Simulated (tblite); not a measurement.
# CH4Cl2OSi: the cost of one run

Programs: tblite 0.8.0 and PySCF 2.14.0. All values are calculated, for the isolated system unless a continuum is named. Atoms count from 0, parts from 1.

### Step 1. Starting point

9 atoms, charge 0, multiplicity 1; geometry: distance geometry start.

### Step 2. Relaxing the cluster with GFN2-xTB

What the job is given:

```
{"job": {"kind": "relax", "xc": "GFN2-xTB", "basis": "xTB"}, "charge": 0, "multiplicity": 1}
Si    -0.145473    -0.393208     1.269491
C      0.950209     1.035289     0.918856
O      0.364765    -1.781811     0.265999
Cl    -0.014360    -0.925913     3.318058
Cl    -2.156500     0.110024     0.773190
H      0.514803     1.896074     1.248448
H      1.134362     1.106830    -0.102948
H      1.845055     0.914302     1.440424
H     -0.176911    -2.556395     0.083180
```

With the program's defaults for keys left out, this is: GFN2-xTB geometry optimisation, gas phase.

Launch:

```
OMP_NUM_THREADS=1 python cluster_run.py task.json out
```

One launch serves the whole session: the jobs run in the order shown.

**Question.** How long does this first job take on 1 thread of Intel Xeon Platinum 8259CL at 2.50GHz, shared host?

About 2.3 s.
